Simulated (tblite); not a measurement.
# SiN3H6 (SMILES N[Si](N)N) at GFN1-xTB

What is the vertical ionisation energy of SiN3H6 at GFN1-xTB? The job is set up through a Python script.

The calculation is run with tblite 0.8.0.

16 further runs of the same task are left out: 16 set aside as unsound or not needed.

## 1. The system as given

SiN3H6: 10 atoms, total charge 0, spin state doublet. As SMILES, `N[Si](N)N`. Geometry: relaxed at GFN2-xTB. This is one conformer, not always the lowest.

Bond lengths: N1–Si2 1.734 Å, Si2–N3 1.737 Å, Si2–N4 1.734 Å, N1–H5 1.007 Å, N1–H6 1.012 Å, N3–H7 1.007 Å, N3–H8 1.007 Å, N4–H9 1.012 Å, N4–H10 1.006 Å. Some angles: N1–Si2–N3 103.0°, N1–Si2–N4 122.6°, N3–Si2–N4 103.0°, Si2–N1–H5 119.4°, Si2–N1–H6 118.1°, Si2–N3–H7 116.5°, Si2–N3–H8 116.7°, Si2–N4–H9 117.8°, Si2–N4–H10 119.2°, H5–N1–H6 110.4°.

## 2. Energy and forces at GFN1-xTB

run.py

```python
# GFN1-xTB energy and gradient
import json
import numpy as np
from tblite.interface import Calculator

symbols = ["N", "Si", "N", "N", "H", "H", "H", "H", "H", "H"]
numbers = np.array([7, 14, 7, 7, 1, 1, 1, 1, 1, 1])
positions = np.array([
    [-1.515490, -0.280040, -0.664940],
    [0.213250, -0.223590, -0.548880],
    [0.538760, -1.137880, 0.892000],
    [1.084040, 1.251850, -0.280560],
    [-1.978020, 0.216560, -1.408540],
    [-2.052570, -0.214550, 0.189890],
    [1.502070, -1.198740, 1.178160],
    [0.105880, -2.044010, 0.960550],
    [1.069470, 1.646470, 0.651520],
    [1.032620, 1.983930, -0.969190],
]) / 0.52917721

calc = Calculator("GFN1-xTB", numbers, positions, charge=0, uhf=1)
calc.set("verbosity", 0)
calc.set("accuracy", 0.1)
calc.add("spin-polarization", 1.0)
wfn = calc.singlepoint()

print(f"E(total): {wfn.get('energy'):.8f} Eh")
eps = np.atleast_2d(wfn.get("orbital-energies")) * 27.211386
occ = np.atleast_2d(wfn.get("orbital-occupations"))
filled = occ.sum(axis=0) if eps.shape[0] == 1 else occ[0]
homo = np.nonzero(filled > 0.5)[0].max()
print(f"HOMO {eps[0, homo]:.4f} eV")
if homo + 1 < eps.shape[1]:
    print(f"LUMO {eps[0, homo + 1]:.4f} eV, gap {eps[0, homo + 1] - eps[0, homo]:.4f} eV")
mu = wfn.get("dipole") * 2.541746
print(f"|mu|: {np.linalg.norm(mu):.4f} D, components " + " ".join(f"{c:.4f}" for c in mu))
q = wfn.get("charges")
g = wfn.get("gradient")
print("atom     charge      dE/dx        dE/dy        dE/dz   (Eh/bohr)")
for i, s in enumerate(symbols):
    print(f"{s:<2}{i + 1:<3} {q[i]:9.4f} {g[i, 0]:12.7f} {g[i, 1]:12.7f} {g[i, 2]:12.7f}")
print(f"gradient norm {np.linalg.norm(g):.6f} Eh/bohr")
out = {k: np.asarray(wfn.get(k)).tolist() for k in ("energy", "gradient", "charges", "dipole", "orbital-energies", "orbital-occupations")}
out.update(symbols=symbols, positions=(positions * 0.529177210903).tolist())
json.dump(out, open("results.json", "w"))
```

Started as:

```sh
$ python run.py
```

Log:

```text
E(total): -14.72753565 Eh
HOMO -8.1324 eV
LUMO -3.6396 eV, gap 4.4929 eV
|mu|: 1.7208 D, components -0.8760 1.2744 0.7546
atom     charge      dE/dx        dE/dy        dE/dz   (Eh/bohr)
N 1     -0.5011    0.0040904   -0.0066487   -0.0059050
Si2      0.3220   -0.0060255    0.0075966    0.0107732
N 3     -0.4812   -0.0012323   -0.0000553    0.0067579
N 4     -0.5013    0.0052858   -0.0059614   -0.0061899
H 5      0.1866    0.0035736    0.0034638   -0.0002014
H 6      0.2011    0.0032204    0.0022440    0.0033703
H 7      0.1933    0.0001097    0.0016092   -0.0049029
H 8      0.1931   -0.0002027    0.0013548   -0.0050267
H 9      0.2009   -0.0042241   -0.0019255    0.0024569
H 10     0.1866   -0.0045953   -0.0016776   -0.0011323
gradient norm 0.024759 Eh/bohr
```

It took 0.36 s on 1 thread of Intel Xeon at 2.50GHz (Skylake/Cascade Lake), shared host.

## 3. The singlet cation, same level

geom.xyz

```xyz
10

N     -1.515490    -0.280040    -0.664940
Si     0.213250    -0.223590    -0.548880
N      0.538760    -1.137880     0.892000
N      1.084040     1.251850    -0.280560
H     -1.978020     0.216560    -1.408540
H     -2.052570    -0.214550     0.189890
H      1.502070    -1.198740     1.178160
H      0.105880    -2.044010     0.960550
H      1.069470     1.646470     0.651520
H      1.032620     1.983930    -0.969190
```

xtb_job.py

```python
import json
import numpy as np
from tblite.interface import Calculator
from tblite.interface import symbols_to_numbers

symbols = list(map(str, np.loadtxt("geom.xyz", skiprows=2, usecols=0, dtype=str, ndmin=1)))
numbers = np.array(symbols_to_numbers(symbols))
positions = np.loadtxt("geom.xyz", skiprows=2, usecols=(1, 2, 3), ndmin=2) / 0.52917721

xtb = Calculator("GFN1-xTB", numbers, positions, charge=1, uhf=0)
xtb.set("accuracy", 0.1)
xtb.add("spin-polarization", 1.0)
sp = xtb.singlepoint()

print(f"total energy: {sp.get('energy') * 2625.4996:.8f} kJ/mol")
eps = np.atleast_2d(sp.get("orbital-energies")) * 27.211386
occ = np.atleast_2d(sp.get("orbital-occupations"))
filled = occ.sum(axis=0) if eps.shape[0] == 1 else occ[0]
homo = np.nonzero(filled > 0.5)[0].max()
print("  MO   occupation   energy/eV")
for i in range(max(0, homo - 4), min(eps.shape[1], homo + 5)):
    print(f"{i + 1:4d} {filled[i]:10.4f} {eps[0, i]:12.4f}")
mu = sp.get("dipole") * 2.541746
print(f"dipole: {np.linalg.norm(mu):.4f} D, components " + " ".join(f"{c:.4f}" for c in mu))
q = sp.get("charges")
g = sp.get("gradient")
print("atom     charge      dE/dx        dE/dy        dE/dz   (Eh/bohr)")
for i, s in enumerate(symbols):
    print(f"{s:<2}{i + 1:<3} {q[i]:9.4f} {g[i, 0]:12.7f} {g[i, 1]:12.7f} {g[i, 2]:12.7f}")
print(f"gradient norm {np.linalg.norm(g):.6f} Eh/bohr")
out = {k: np.asarray(sp.get(k)).tolist() for k in ("energy", "gradient", "charges", "dipole", "orbital-energies", "orbital-occupations")}
out.update(symbols=symbols, positions=(positions * 0.529177210903).tolist())
json.dump(out, open("results.json", "w"))
```

Started as:

```sh
$ python xtb_job.py
```

Log:

```text
------------------------------------------------------------
  cycle        total energy    energy error   density error
------------------------------------------------------------
      1     -13.93618213611  -1.4089003E+01   5.0684660E-01
      2     -14.18655950794  -2.5037737E-01   2.2658172E-01
      3     -14.09165060291   9.4908905E-02   1.9436765E-01
      4     -14.31151030497  -2.1985970E-01   3.3375721E-02
      5     -14.31476086556  -3.2505606E-03   1.6503160E-02
      6     -14.31640880229  -1.6479367E-03   3.2217564E-03
      7     -14.31650305151  -9.4249218E-05   6.9140157E-04
      8     -14.31650288383   1.6767623E-07   5.1977965E-04
      9     -14.31650474104  -1.8572093E-06   3.1650823E-05
     10     -14.31650474693  -5.8833187E-09   1.0425647E-05
     11     -14.31650474780  -8.7925045E-10   2.4974091E-06
     12     -14.31650474785  -4.2833292E-11   9.7238939E-07
------------------------------------------------------------

 total:                                   0.025 sec
total energy: -37587.97748887 kJ/mol
  MO   occupation   energy/eV
   8     1.0000     -18.6472
   9     1.0000     -18.4067
  10     1.0000     -17.4150
  11     1.0000     -17.1224
  12     1.0000     -16.2589
  13     0.0000     -14.2913
  14     0.0000      -9.6194
  15     0.0000      -8.2967
  16     0.0000      -8.1720
dipole: 2.9846 D, components 0.5914 -0.2754 -2.9124
atom     charge      dE/dx        dE/dy        dE/dz   (Eh/bohr)
N 1     -0.4197   -0.0187216   -0.0026401    0.0111901
Si2      0.6712    0.0191543   -0.0191516   -0.0517674
N 3     -0.3900   -0.0046174   -0.0009938    0.0334601
N 4     -0.4194    0.0082837    0.0135013    0.0148734
H 5      0.2551    0.0069230    0.0027235    0.0030182
H 6      0.2668    0.0014923    0.0036336    0.0018310
H 7      0.2571   -0.0035472    0.0025526   -0.0078637
H 8      0.2571    0.0012786    0.0053678   -0.0072539
H 9      0.2666   -0.0040244    0.0003959    0.0011670
H 10     0.2552   -0.0062214   -0.0053892    0.0013453
gradient norm 0.076451 Eh/bohr
```

Run time: 0.41 s. Hardware: 1 thread of Intel Xeon at 2.50GHz (Skylake/Cascade Lake), shared host.

## 4. Summary of results

Level: GFN1-xTB.

```
                                             quantity         value
                         doublet SiN3H6: total energy  -14.72754 Eh
                        doublet SiN3H6: dipole moment        1.72 D
doublet SiN3H6: HOMO energy (as the program lists it)      -8.13 eV
doublet SiN3H6: LUMO energy (as the program lists it)      -3.64 eV
             doublet SiN3H6: largest force on an atom    0.745 eV/Å
                         singlet cation: total energy  -14.31650 Eh
                          singlet cation: HOMO energy     -16.26 eV
                          singlet cation: LUMO energy     -14.29 eV
                        singlet cation: HOMO–LUMO gap       1.97 eV
             singlet cation: largest force on an atom    3.004 eV/Å
   vertical ionisation energy (to the singlet cation)     11.185 eV
```

**Reading.** Removing an electron at fixed nuclei costs 11.18 eV (1079 kJ/mol). The largest force (doublet SiN3H6) is 0.75 eV/Å: the shape isn't a stationary point for this species at this level. Only the singlet of the ionised species was computed; a triplet could lie lower. No empirical shift is applied, and without it xTB methods put this difference several eV too high.
